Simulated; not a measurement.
This was printed by a script on the program through its Python package, for a single point from a YAML input of Sr₂YReO₆, space group Fm-3m. What did the script look like? Level of theory: PBEsol, PAW, the default cutoff (420 eV here), 5×5×5 k-points, Gaussian smearing of 0.05 eV.

The script reads `scf.yaml`:
```yaml
crystal:
  lattice:
    - [0.0, 4.0985, 4.0985]
    - [4.0985, 0.0, 4.0985]
    - [4.0985, 4.0985, 0.0]
  atoms:
    - { symbol: Sr, position: [0.25, 0.25, 0.25] }
    - { symbol: Sr, position: [0.75, 0.75, 0.75] }
    - { symbol: "Y", position: [0.5, 0.5, 0.5] }
    - { symbol: Re, position: [0.0, 0.0, 0.0] }
    - { symbol: O, position: [0.75, 0.25, 0.25] }
    - { symbol: O, position: [0.25, 0.75, 0.25] }
    - { symbol: O, position: [0.25, 0.75, 0.75] }
    - { symbol: O, position: [0.75, 0.25, 0.75] }
    - { symbol: O, position: [0.25, 0.25, 0.75] }
    - { symbol: O, position: [0.75, 0.75, 0.25] }
kpoints:
  mp_grid: { grid: [5, 5, 5] }
hamiltonian:
  xc: pbesol
scf:
  occupations: { method: gaussian, width: 0.05 }
  mixing: { algorithm: msr1, beta: 0.5, ndim: 16 }
output:
  forces: true
```

```console
$ python yaml_run.py
DeckWarning: basis.ecutwfc = 420 eV, auto-derived from the records' recommended cutoffs: set by Sr (normal level)
F = -24891.5113 eV for 10 atoms
E(sigma -> 0) = -24891.5076 eV, TS = 0.00742 eV
closed by deck_thresholds after 7 iterations
forces (eV/A)
  Sr    0.0000    0.0000   -0.0000
  Sr    0.0000    0.0000    0.0000
  Y     0.0000   -0.0000   -0.0000
  Re   -0.0000    0.0000   -0.0000
  O    -4.7639   -0.0000    0.0000
  O     0.0000   -4.7639    0.0000
  O     4.7639    0.0000    0.0000
  O    -0.0000    4.7639    0.0000
  O     0.0000    0.0000   -4.7639
  O     0.0000   -0.0000    4.7639
audit    band_cg_iterations x1
audit    loop_bands_changed x2
audit    preconditioner_resolved x2
```
(Warnings from the package without file and line, repeats left out.)

The script that was run (others could print the same):

The script, `yaml_run.py`:
```python
# -*- coding: utf-8 -*-
from collections import Counter
import json

import dft as az


def main():
    done = az.Session.from_deck("scf.yaml").plan(threads=1).execute()
    summary = done.report

    n_atoms = len(summary["lattice"]["sites"])
    print("F =", round(summary["free_energy_ev"], 4), "eV for", n_atoms, "atoms")
    print("E(sigma -> 0) =", round(summary["energy_sigma0_ev"], 4), "eV, TS =", round(summary["entropy_ts_ev"], 5), "eV")
    print("closed by", summary["closed_by"], "after", summary["n_iterations"], "iterations")

    print("forces (eV/A)")
    for site, force in zip(done.lattice.sites, summary["forces_ev_ang"]):
        print(f"  {site.symbol:2s} {force[0]:9.4f} {force[1]:9.4f} {force[2]:9.4f}")

    keep = ["free_energy_ev", "energy_sigma0_ev", "fermi_energy_ev", "n_iterations", "converged", "magnetization_mub", "n_kpoints"]
    with open("sr2yreo6.json", "w") as handle:
        json.dump({key: summary[key] for key in keep}, handle, indent=1)

    told = Counter((n["data"]["severity"], n["data"]["kind"]) for n in done.notices if n["event"] == "notice")
    for (severity, kind), count in sorted(told.items()):
        print(f"{severity:8s} {kind} x{count}")


if __name__ == "__main__":
    main()
```

Notes:
- These settings explore the input space; cutoff and mesh may be short of convergence.
- The run is spin-unpolarised.
- The mesh is modest for a metal, so energies can be off by several to tens of meV an atom and pressures by half a GPa or more; differences at equal mesh fare better.
- Of the deposited cell: the entry's cell lengths or inner coordinates differ somewhat from later room-temperature determinations.
- Spin-orbit coupling, which matters for elements this heavy, is left out.
- The structure is a deposited one; some such entries were measured under pressure or heat, so a shift against it needn't be the functional's error alone.
- Run time: 3.3 s on 1 thread of AMD EPYC 7R43 64-Core Processor (Zen 3) (shared host), peak memory 0.49 GiB.

(Lines on the test bed's own set-up are left out of the output.)
